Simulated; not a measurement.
# LiAl2: what a guessed cell relaxes into

The task: take a trial cell of LiAl2 to zero force and stress.

Program: an electronic-structure code. Level of theory: DFT PBE, scalar-relativistic, plane waves, PAW. These are calculated values, not measurements.

### Step 1. The structure to begin with

It takes space group P4/mmm (No. 123, tetragonal). The conventional cell has a = 3.780 Å, b = 3.780 Å, c = 5.346 Å, α = 90.00°, β = 90.00°, γ = 90.00°. Li (site symmetry 4/mmm) has 6 Al at 2.67 Å as nearest neighbours. Al (site symmetry 4/mmm) is surrounded by 4 Li at 2.67 Å. Al (site symmetry 4/mmm) is surrounded by 2 Li at 2.67 Å.

Structure file:

```xyz
3
Lattice="3.7801 0.0000 0.0000 0.0000 3.7801 0.0000 0.0000 0.0000 5.3459" Properties=species:S:1:pos:R:3 pbc="T T T"
Li    0.0000    0.0000    0.0000
Al    1.8901    1.8901    0.0000
Al    0.0000    0.0000    2.6729
```

Recipe of the guess: ordered superstructure of sc with vacancies (P4/mmm, No. 123). Its size is a rough estimate.

### Step 2. The guess as it stands, on a coarse mesh

Contents of input.yaml:

```yaml
crystal:
  lattice:
    - [3.78010945, 0.0, 0.0]
    - [0.0, 3.78010945, 0.0]
    - [0.0, 0.0, 5.34588205]
  atoms:
    - { symbol: Li, position: [0.0, 0.0, 0.0] }
    - { symbol: Al, position: [0.5, 0.5, 0.0] }
    - { symbol: Al, position: [0.0, 0.0, 0.5] }
basis:
  ecutwfc: 420
kpoints:
  mp_grid: { grid: [4, 4, 4] }
hamiltonian:
  xc: pbe
scf:
  occupations: { method: gaussian, width: 0.1 }
  lower_state_search: "off"
output:
  forces: true
  stress: true
  eigenvalues: true
```

Command:

```
$ dft run input.yaml --threads 1 --pin off --max-ram 2048MiB --backend cpu --events-out ev --progress --plain --runs-dir out
```

The program printed (excerpt; [...] marks lines left out):

```text
[...]
SCF converged after 6 iterations
Free energy (F): -1277.754773 eV
[...]
E sigma→0 (E₀):  -1277.751374 eV
Entropy (-TS):   -0.006798 eV (-2.266 meV/atom)
Fermi energy:    2.461015 eV
[...]
--- Forces (eV/Å), atoms counted from 1 ---
  atom   1  Li     0.00000000     0.00000000     0.00000000
  atom   2  Al     0.00000000     0.00000000     0.00000000
  atom   3  Al    -0.00000000     0.00000000     0.00000000
[...]
--- Stress (GPa, compression-positive) ---
       -4.501451       0.000000       0.000000
        0.000000      -4.501451       0.000000
        0.000000       0.000000      -5.077662
  P = ⅓ Tr σ = -4.6935 GPa (-46.935 kbar)
--- Band table (eV; the first three rows and the last of 18) ---
  k-point 0: bands = ["-43.3523", "-4.3892", "-0.1241", "0.6001", "4.4471", "4.4471", "6.8923", "7.4374", "8.1722"]
[...]
```

It took 0.77 s on 1 thread of Intel Xeon Platinum 8488C (Sapphire Rapids), shared host; peak memory 0.43 GiB.

Read-out: pressure -4.7 GPa, largest force 0.00 eV/Å, gap on this mesh none (metal). A cheap, loose relaxation comes first.

### Step 3. A loose first relaxation

Changes to input.yaml since step 2:

```diff
@@ -22 +22,6 @@
   eigenvalues: true
+relax:
+  adjacent_minimum: "off"
+  f_tol: 0.04
+  max_steps: 70
+  cell: { stress_tol: 0.4 }
```

Command:

```
$ dft run input.yaml --threads 1 --pin off --max-ram 2048MiB --backend cpu --events-out ev --progress --plain --runs-dir out
```

The program printed:

```text
Warning: RAYON_NUM_THREADS=1 ignored (pool sized by the plan → 1); use --threads N
Engine: dft, x86_64-unknown-linux-gnu
Pseudopotentials: kind: paw
Pseudopotential: Li, paw, valence charge 3, recommended cutoff 420 eV (normal), Li.paw
Pseudopotential: Al, paw, valence charge 3, recommended cutoff 420 eV (normal), Al.paw
Functional definition: PBE
  parameter kappa = 0.804
  parameter beta = 0.06672455060314922
  exchange = pbe_x(kappa = kappa, mu = beta*pi^2/3)
  correlation = pbe_c(beta = beta)
Crystal: 3 atoms, lattice volume = 76.389 Å³
Basis set: ecut = 420 eV, 1465 PW (Γ), exchange–correlation on 54×54×72 points (8 copies of the dense FFT grid, shifted against one another)
Bands: 9, of which v1, the nominal top of the filled ones, is band 5 counted from 1 (4 counted from 0)
Symmetry: 16 space group operations
Space group: P4/mmm (ITA 123), of the structure as read, at distance tolerance 4.2e-5 Å
k-points: 18 of 64
Non-local potential: Li, projectors of the file, l = 0: 3, l = 1: 2, l = 2: 1
Non-local potential: Al, projectors of the file, l = 0: 2, l = 1: 2, l = 2: 1
PAW form: soft (Blöchl's): semilocal exchange-correlation on the pseudo side does not see the compensation charge
PAW one-centre angular grid: Li, 110 points (default); XC on 64 Gauss nodes
PAW one-centre angular grid: Al, 110 points (default); XC on 64 Gauss nodes
Initial density: superposition of atomic densities (neutral atoms: chi_scale 0, normalization atom), corrected by the library's trained network
Initial wavefunctions: pseudopotential atomic-orbital guess
Functional: x = pbe(κ = 0.804, μ = 0.2195149727645171), c = pbe(β = 0.06672455060314922)
SCF iter   1: F=—  HF=-1277.755266 eV  |F-HF|=—  |Δ(HF+E_count)|=         —  Δρ=1.43e-3  dr2=4.45e-3  ethr=1.77e-3  ⟨swp⟩=5.5  Hψ=1203  notcnv=0
preconditioner: auto → none  [metal: Δε(μ)=0.049 eV  Ē_g=5.519 eV  σ=0.100 eV  W_gap=0.27  n_scr=6 (ndim 8)  ℏωp=11.2 eV  f_vac=0.000  D(μ)=1.25/eV (n_scr^D=6)  sad-step TF]
SCF iter   2: F=—  HF=-1277.754713 eV  |F-HF|=—  |Δ(HF+E_count)|=   5.53e-4  Δρ=7.75e-4  dr2=1.12e-3  ethr=4.95e-5  ⟨swp⟩=1.1  Hψ=308  notcnv=0
SCF iter   3: F=—  HF=-1277.754760 eV  |F-HF|=—  |Δ(HF+E_count)|=   4.68e-5  Δρ=1.51e-4  dr2=4.21e-5  ethr=1.24e-5  ⟨swp⟩=1.4  Hψ=178  notcnv=0
SCF iter   4: F=—  HF=-1277.754773 eV  |F-HF|=—  |Δ(HF+E_count)|=   1.29e-5  Δρ=2.15e-5  dr2=5.08e-7  ethr=4.68e-7  ⟨swp⟩=2.3  Hψ=211  notcnv=0
iter 5 did not close the SCF: its close was put off for the readings that it lacked (scf_convergence_deferred on its scf_iter line)
SCF iter   5: F=-1277.754773 eV  HF=-1277.754773 eV  |F-HF|=4.04e-8  |Δ(HF+E_count)|=   9.70e-8  Δρ=5.32e-6  dr2=6.35e-8  ethr=5.65e-9  ⟨swp⟩=2.7  Hψ=224  notcnv=0
SCF iter   6: F=-1277.754773 eV  HF=-1277.754773 eV  |F-HF|=4.01e-9  |Δ(HF+E_count)|=   4.96e-9  Δρ=1.08e-6  dr2=5.08e-9  ethr=7.05e-10  ⟨swp⟩=3.1  Hψ=628  notcnv=0
SCF 1 converged in 6 iterations: F = -1277.754773 eV  dr2 = 5.08e-9
relax step   1: F+E_penalty+E_count = -1277.75477285 eV  Δ(F+E_penalty+E_count) = +0.000e0 eV  max|allowed force component| = 1.294e-31 eV/Å  Δτ_max = 0.0000 Å  P = -4.694 GPa  Ω = 76.389 Å³  (6 SCF iters, dr2 threshold 1.00e-7 eV, accepted)
Crystal: 3 atoms, lattice volume = 65.738 Å³
Basis set: ecut = 420 eV, 1281 PW (Γ), exchange–correlation on 54×54×72 points (8 copies of the dense FFT grid, shifted against one another)
Initial density: handed on by an earlier stage of this run
Initial wavefunctions: those handed on with the density
iter 1 solved again at ethr=8.55e-4 eV; its pass at ethr=3.10e-3 eV (dr2=7.70e-2 eV) is discarded
SCF iter   1: F=—  HF=-1278.047410 eV  |F-HF|=—  |Δ(HF+E_count)|=         —  Δρ=5.13e-3  dr2=7.74e-2  ethr=8.55e-4  ⟨swp⟩=1.0  Hψ=1385  notcnv=0
preconditioner: auto → none  [insulator: Δε(μ)=0.110 eV  Ē_g=6.037 eV  σ=0.100 eV  W_gap=0.55  n_scr=6 (ndim 8)  ℏωp=12.1 eV  f_vac=0.000  D(μ)=1.39/eV (n_scr^D=6)  ε∞_Penn≈5.0]
SCF iter   2: F=—  HF=-1278.031178 eV  |F-HF|=—  |Δ(HF+E_count)|=   1.62e-2  Δρ=3.02e-3  dr2=2.74e-2  ethr=8.55e-4  ⟨swp⟩=2.2  Hψ=292  notcnv=0
SCF iter   3: F=—  HF=-1278.024591 eV  |F-HF|=—  |Δ(HF+E_count)|=   6.59e-3  Δρ=8.68e-4  dr2=9.63e-4  ethr=3.04e-4  ⟨swp⟩=1.3  Hψ=228  notcnv=0
SCF iter   4: F=—  HF=-1278.024214 eV  |F-HF|=—  |Δ(HF+E_count)|=   3.78e-4  Δρ=2.07e-4  dr2=4.10e-5  ethr=1.07e-5  ⟨swp⟩=2.1  Hψ=222  notcnv=0
SCF iter   5: F=—  HF=-1278.024220 eV  |F-HF|=—  |Δ(HF+E_count)|=   6.01e-6  Δρ=2.54e-5  dr2=4.56e-7  ethr=4.55e-7  ⟨swp⟩=1.7  Hψ=194  notcnv=0
SCF iter   6: F=-1278.024220 eV  HF=-1278.024220 eV  |F-HF|=1.10e-9  |Δ(HF+E_count)|=   6.17e-8  Δρ=2.04e-6  dr2=4.29e-9  ethr=3.33e-9  ⟨swp⟩=5.5  Hψ=836  notcnv=0
SCF 2 converged in 6 iterations: F = -1278.024220 eV  dr2 = 4.29e-9
relax step   2: F+E_penalty+E_count = -1278.02421973 eV  Δ(F+E_penalty+E_count) = -2.694e-1 eV  max|allowed force component| = 1.643e-32 eV/Å  Δτ_max = 0.0000 Å  P = -3.256 GPa  Ω = 65.738 Å³  energy of the carried Pulay correction = +1.045e-3 eV  (6 SCF iters, dr2 threshold 3.00e-7 eV, accepted)
Crystal: 3 atoms, lattice volume = 58.013 Å³
Basis set: ecut = 420 eV, 1117 PW (Γ), exchange–correlation on 54×54×72 points (8 copies of the dense FFT grid, shifted against one another)
iter 1 solved again at ethr=4.44e-4 eV; its pass at ethr=3.10e-3 eV (dr2=3.99e-2 eV) is discarded
SCF iter   1: F=—  HF=-1278.137924 eV  |F-HF|=—  |Δ(HF+E_count)|=         —  Δρ=4.26e-3  dr2=4.02e-2  ethr=4.44e-4  ⟨swp⟩=1.0  Hψ=1364  notcnv=0
preconditioner: auto → none  [insulator: Δε(μ)=0.285 eV  Ē_g=6.497 eV  σ=0.100 eV  W_gap=0.87  n_scr=6 (ndim 8)  ℏωp=12.9 eV  f_vac=0.000  D(μ)=0.75/eV (n_scr^D=2)  ε∞_Penn≈4.9]
SCF iter   2: F=—  HF=-1278.124767 eV  |F-HF|=—  |Δ(HF+E_count)|=   1.32e-2  Δρ=1.51e-3  dr2=3.87e-3  ethr=4.44e-4  ⟨swp⟩=2.1  Hψ=279  notcnv=0
SCF iter   3: F=—  HF=-1278.123470 eV  |F-HF|=—  |Δ(HF+E_count)|=   1.30e-3  Δρ=5.70e-4  dr2=3.01e-4  ethr=4.30e-5  ⟨swp⟩=1.9  Hψ=206  notcnv=0
SCF iter   4: F=—  HF=-1278.123311 eV  |F-HF|=—  |Δ(HF+E_count)|=   1.60e-4  Δρ=1.56e-4  dr2=1.76e-5  ethr=3.34e-6  ⟨swp⟩=1.8  Hψ=214  notcnv=0
SCF iter   5: F=—  HF=-1278.123305 eV  |F-HF|=—  |Δ(HF+E_count)|=   5.17e-6  Δρ=1.49e-5  dr2=1.38e-7  ethr=3.33e-9  ⟨swp⟩=3.9  Hψ=863  notcnv=0
SCF iter   6: F=-1278.123305 eV  HF=-1278.123305 eV  |F-HF|=3.18e-12  |Δ(HF+E_count)|=   3.22e-8  Δρ=9.83e-7  dr2=6.35e-10  ethr=1.54e-9  ⟨swp⟩=2.0  Hψ=524  notcnv=0
SCF 3 converged in 6 iterations: F = -1278.123305 eV  dr2 = 6.35e-10
relax step   3: F+E_penalty+E_count = -1278.12330546 eV  Δ(F+E_penalty+E_count) = -9.909e-2 eV  max|allowed force component| = 2.030e-30 eV/Å  Δτ_max = 0.0000 Å  P = -0.371 GPa  Ω = 58.013 Å³  energy of the carried Pulay correction = +1.903e-3 eV  (6 SCF iters, dr2 threshold 3.00e-7 eV, accepted)
Crystal: 3 atoms, lattice volume = 57.344 Å³
Basis set: ecut = 420 eV, 1093 PW (Γ), exchange–correlation on 54×54×72 points (8 copies of the dense FFT grid, shifted against one another)
iter 1 solved again at ethr=1.03e-5 eV; its pass at ethr=3.10e-3 eV (dr2=9.26e-4 eV) is discarded
SCF iter   1: F=—  HF=-1278.125890 eV  |F-HF|=—  |Δ(HF+E_count)|=         —  Δρ=6.66e-4  dr2=9.73e-4  ethr=1.03e-5  ⟨swp⟩=2.1  Hψ=1321  notcnv=0
preconditioner: auto → none  [insulator: Δε(μ)=0.290 eV  Ē_g=6.540 eV  σ=0.100 eV  W_gap=0.87  n_scr=6 (ndim 8)  ℏωp=13.0 eV  f_vac=0.000  D(μ)=0.74/eV (n_scr^D=2)  ε∞_Penn≈4.9]
SCF iter   2: F=—  HF=-1278.125621 eV  |F-HF|=—  |Δ(HF+E_count)|=   2.69e-4  Δρ=2.44e-4  dr2=1.16e-4  ethr=1.03e-5  ⟨swp⟩=1.9  Hψ=206  notcnv=0
SCF iter   3: F=—  HF=-1278.125598 eV  |F-HF|=—  |Δ(HF+E_count)|=   2.38e-5  Δρ=1.02e-4  dr2=6.95e-6  ethr=1.29e-6  ⟨swp⟩=2.0  Hψ=204  notcnv=0
SCF iter   4: F=-1278.125595 eV  HF=-1278.125595 eV  |F-HF|=7.74e-9  |Δ(HF+E_count)|=   2.81e-6  Δρ=8.46e-6  dr2=3.75e-8  ethr=3.33e-9  ⟨swp⟩=3.6  Hψ=757  notcnv=0
SCF 4 converged in 4 iterations: F = -1278.125595 eV  dr2 = 3.75e-8
relax step   4: F+E_penalty+E_count = -1278.12559484 eV  Δ(F+E_penalty+E_count) = -2.289e-3 eV  max|allowed force component| = 1.798e-30 eV/Å  Δτ_max = 0.0000 Å  P = +0.014 GPa  Ω = 57.344 Å³  energy of the carried Pulay correction = +1.984e-3 eV  (4 SCF iters, dr2 threshold 3.00e-7 eV, accepted)
Basis set: ecut = 420 eV, 1093 PW (Γ), exchange–correlation on 48×48×72 points (8 copies of the dense FFT grid, shifted against one another)
Initial wavefunctions: pseudopotential atomic-orbital guess (no wavefunctions were taken with the density)
iter 1 solved again at ethr=6.50e-8 eV; its pass at ethr=3.10e-3 eV (dr2=5.85e-6 eV) is discarded
SCF iter   1: F=—  HF=-1278.124651 eV  |F-HF|=—  |Δ(HF+E_count)|=         —  Δρ=5.59e-5  dr2=2.50e-7  ethr=6.50e-8  ⟨swp⟩=2.6  Hψ=1633  notcnv=0
preconditioner: auto → none  [insulator: Δε(μ)=0.295 eV  Ē_g=6.538 eV  σ=0.100 eV  W_gap=0.87  n_scr=6 (ndim 8)  ℏωp=13.0 eV  f_vac=0.000  D(μ)=0.74/eV (n_scr^D=2)  ε∞_Penn≈4.9]
SCF iter   2: F=—  HF=-1278.124733 eV  |F-HF|=—  |Δ(HF+E_count)|=   8.19e-5  Δρ=2.85e-5  dr2=6.72e-8  ethr=2.78e-9  ⟨swp⟩=2.0  Hψ=243  notcnv=0
SCF iter   3: F=—  HF=-1278.124734 eV  |F-HF|=—  |Δ(HF+E_count)|=   8.11e-7  Δρ=3.99e-6  dr2=2.96e-8  ethr=7.47e-10  ⟨swp⟩=2.0  Hψ=243  notcnv=0
SCF iter   4: F=-1278.124734 eV  HF=-1278.124734 eV  |F-HF|=1.71e-9  |Δ(HF+E_count)|=   6.31e-9  Δρ=1.64e-6  dr2=5.75e-10  ethr=2.13e-11  ⟨swp⟩=2.9  Hψ=565  notcnv=0
SCF 5 converged in 4 iterations: F = -1278.124734 eV  dr2 = 5.75e-10
relax step   5: F+E_penalty+E_count = -1278.12473370 eV  Δ(F+E_penalty+E_count) = +8.611e-4 eV  max|allowed force component| = 1.666e-30 eV/Å  Δτ_max = 0.0000 Å  P = +0.000 GPa  Ω = 57.344 Å³  stress off target by 7.57e-2 GPa  SCF on the basis re-selected at this cell (its energy is not comparable with the rows above)  (4 SCF iters)
basis re-selected at this cell: Δ(F+E_penalty+E_count) = +8.611e-4 eV, ΔP = -0.013 GPa vs the last step (what re-selecting the basis moved, of the pressure what is left beyond the Pulay correction that the steps carried, after the strain that the cell walked since its last selection, with what the two solves' SCF thresholds leave and, on support functions, any second-order correction that the steps lacked; it is no measure of the basis error at this ecutwfc). The dense FFT grid was sized anew with the basis: this SCF ran on 24×24×36 points, the steps before it on 27×27×36, so part of this shift can come from that change (see relax.cell in the input reference). This SCF's stress stands 7.57e-2 GPa from its target on what of the cell is left free (relax.cell.stress_tol is 4.00e-1 GPa) and its largest allowed force component is 1.67e-30 eV/Å (relax.f_tol is 4.00e-2 eV/Å): within both
SCF converged after 4 iterations
Free energy (F): -1278.124734 eV
Harris-Foulkes:  -1278.124734 eV  (|F-HF|=1.71e-9)
Internal energy: -1278.121044 eV  (E = F + TS)
E sigma→0 (E₀):  -1278.122889 eV
Entropy (-TS):   -0.003689 eV (-1.230 meV/atom)
Fermi energy:    4.374866 eV
--- Per-component energies (eV) ---
  E_band       = -74.746566
  E_kinetic    = 62.192279
  E_local      = -140.802555  (includes V_loc(G=0)·N_el)
  E_nonlocal   = -11.000581
  E_hartree    = 51.167212
  E_xc         = -87.180550
  E_vxc        = -67.699268  (∫ρ·V_xc dr)
  E_paw        = -955.436621  (= ΣΔE_a)
  E_vpaw       = -19.770919  (= ΣTr[D̂ρ^β])
  E_aug_tail   = 0.000010  (compensation charges beyond the density's cutoff)
  E_ewald      = -197.060239
  E_smearing   = -0.003689  (= −TS)
  E_closure    = 0.000000  (closes the sum)
  Σ components = -1278.124734   (vs F -1278.124734, Δ=0.00e0)
--- Forces (eV/Å), atoms counted from 1 ---
  atom   1  Li    -0.00000000     0.00000000     0.00000000
  atom   2  Al    -0.00000000    -0.00000000    -0.00000000
  atom   3  Al     0.00000000    -0.00000000     0.00000000
  max |Σ_I F_I| component: 6.61e-31 eV/Å
--- Stress (GPa, compression-positive) ---
        0.037956       0.000000       0.000000
        0.000000       0.037956       0.000000
        0.000000       0.000000      -0.075738
  P = ⅓ Tr σ = 0.0001 GPa (0.001 kbar)
--- Band table (eV; the first three rows and the last of 18) ---
  k-point 0: bands = ["-41.2765", "-3.6686", "1.7889", "2.2732", "6.6918", "6.6918", "8.7768", "10.3646", "11.7740"]
  k-point 1: bands = ["-41.2764", "-3.3119", "-0.4589", "5.1675", "6.9847", "6.9847", "9.1373", "10.2642", "10.2642"]
  k-point 2: bands = ["-41.2764", "-2.3060", "-2.1725", "7.4713", "7.4713", "8.5160", "8.9684", "9.1133", "9.1133"]
  k-point 17: bands = ["-41.2721", "2.2216", "2.5899", "2.5899", "2.7789", "4.0534", "4.0534", "5.3039", "5.4560"]
--- Relaxed structure (4 steps of the walk, 4 accepted, 1 SCFs on fresh bases) ---
  F+E_penalty+E_count = -1278.12473370 eV   max|allowed force component| = 1.666e-30 eV/Å   (the final SCF, on the basis selected at the relaxed cell)
  cell:  # Å, volume = 57.3441 Å³
    - [3.4437172953872888, -2.9168744820233193e-33, 0.0]
    - [-2.9168744820233193e-33, 3.4437172953872888, 0.0]
    - [0.0, 0.0, 4.835417239650961]
  atoms:
    - { symbol: Li, position: [-6.633991197672505e-36, -3.980394718603995e-36, 0.0] }
    - { symbol: Al, position: [0.5, 0.5, 0.0] }
    - { symbol: Al, position: [-2.6535964790697666e-36, -1.5921578874417427e-36, 0.5000000000000001] }
```

It took 3.7 s on 1 thread of Intel Xeon Platinum 8488C (Sapphire Rapids), shared host; peak memory 0.44 GiB.

Step by step:

```csv
step,E - E(step 1) (eV/cell),largest force component (eV/Å),pressure (GPa),volume (Å³)
1,0.0000,0.0000,-4.69,76.39
2,-0.2694,0.0000,-3.26,65.74
3,-0.3685,0.0000,-0.37,58.01
4,-0.3708,0.0000,0.01,57.34
5,-0.3700,0.0000,0.00,57.34
```

Step 1 is the start. Step 5 repeats the geometry before it on a plane-wave basis chosen anew for that cell, so its energy need not be comparable with the rows above.

|  | before | after | change |
| --- | --- | --- | --- |
| a (Å) | 3.780 | 3.444 | -8.9 % |
| b (Å) | 3.780 | 3.444 | -8.9 % |
| c (Å) | 5.346 | 4.835 | -9.5 % |
| volume (Å³/atom) | 25.46 | 19.11 | -24.9 % |
| shortest distance (Å) | 2.673 | 2.418 | -9.5 % |
| space group (0.01 Å) | P4/mmm | P4/mmm | same |

The run keeps the 16 symmetry operations of the start, so it could not have lowered the symmetry.

### Step 4. Another rough relaxation

The end of the coarse run is made exact in the group found at a tolerance of 0.06 Å and reduced to its primitive cell.

Changes to input.yaml since step 3:

```diff
@@ -2,5 +2,5 @@
   lattice:
-    - [3.78010945, 0.0, 0.0]
-    - [0.0, 3.78010945, 0.0]
-    - [0.0, 0.0, 5.34588205]
+    - [3.4437172954, 0.0, 0.0]
+    - [0.0, 3.4437172954, 0.0]
+    - [0.0, 0.0, 4.8354172397]
   atoms:
@@ -12,3 +12,3 @@
 kpoints:
-  mp_grid: { grid: [4, 4, 4] }
+  mp_grid: { grid: [6, 6, 4] }
 hamiltonian:
```

Command:

```
$ dft run input.yaml --threads 1 --pin off --max-ram 2048MiB --backend cpu --events-out ev --progress --plain --runs-dir out
```

The program printed (excerpt; [...] marks lines left out):

```text
Warning: RAYON_NUM_THREADS=1 ignored (pool sized by the plan → 1); use --threads N
[...]
[... 4 set-up lines as earlier in the session ...]
[...]
Crystal: 3 atoms, lattice volume = 57.344 Å³
Basis set: ecut = 420 eV, 1093 PW (Γ), exchange–correlation on 48×48×72 points (8 copies of the dense FFT grid, shifted against one another)
Bands: 9, of which v1, the nominal top of the filled ones, is band 5 counted from 1 (4 counted from 0)
[... 1 set-up line as earlier in the session ...]
Space group: P4/mmm (ITA 123), of the structure as read, at distance tolerance 3.9e-5 Å
k-points: 30 of 144
[...]
SCF iter   1: F=—  HF=-1278.004123 eV  |F-HF|=—  |Δ(HF+E_count)|=         —  Δρ=1.86e-3  dr2=6.49e-3  ethr=1.77e-3  ⟨swp⟩=5.0  Hψ=1959  notcnv=0
[...]
  atom   2  Al    -0.00000000     0.00000000     0.00000000
  atom   3  Al     0.00000000     0.00000000     0.00000000
[...]
--- Stress (GPa, compression-positive) ---
        0.211213       0.000000       0.000000
        0.000000       0.211213       0.000000
        0.000000       0.000000       0.240463
  P = ⅓ Tr σ = 0.2210 GPa (2.210 kbar)
--- Band table (eV; the first three rows and the last of 30) ---
  k-point 0: bands = ["-41.4967", "-3.7091", "1.7114", "2.1155", "6.5755", "6.5755", "8.6736", "10.2736", "11.6140"]
[...]
--- Relaxed structure (2 steps of the walk, 2 accepted, 1 SCFs on fresh bases) ---
  F+E_penalty+E_count = -1278.00529654 eV   max|allowed force component| = 6.985e-32 eV/Å   (the final SCF, on the basis selected at the relaxed cell)
  cell:  # Å, volume = 58.0698 Å³
    - [3.4527883419453484, -8.599535672650366e-35, 0.0]
    - [-8.599535672650366e-35, 3.4527883419453484, 0.0]
    - [0.0, 0.0, 4.870910064870756]
  atoms:
    - { symbol: Li, position: [2.7962950776473835e-35, 0.0, 0.0] }
    - { symbol: Al, position: [0.5, 0.5, 0.0] }
    - { symbol: Al, position: [-1.1185180310589534e-34, 0.0, 0.5] }
```

Run time: 2.5 s. Hardware: 1 thread of Intel Xeon Platinum 8488C (Sapphire Rapids), shared host; peak memory 0.45 GiB.

Relaxation path:

```csv
step,E - E(step 1) (eV/cell),largest force component (eV/Å),pressure (GPa),volume (Å³)
1,0.0000,0.0000,0.60,57.34
2,-0.0021,0.0000,0.22,58.07
3,-0.0023,0.0000,0.22,58.07
```

Step 1 is the start. Step 3 repeats the geometry before it on a plane-wave basis chosen anew for that cell, so its energy need not be comparable with the rows above.

|  | before | after | change |
| --- | --- | --- | --- |
| a (Å) | 3.444 | 3.453 | +0.3 % |
| b (Å) | 3.444 | 3.453 | +0.3 % |
| c (Å) | 4.835 | 4.871 | +0.7 % |
| volume (Å³/atom) | 19.11 | 19.36 | +1.3 % |
| shortest distance (Å) | 2.418 | 2.435 | +0.7 % |
| space group (0.01 Å) | P4/mmm | P4/mmm | same |

Forces and stress were held to the start's 16 operations: a distortion of lower symmetry was not tested.

(Continued in part 2 of 2.)
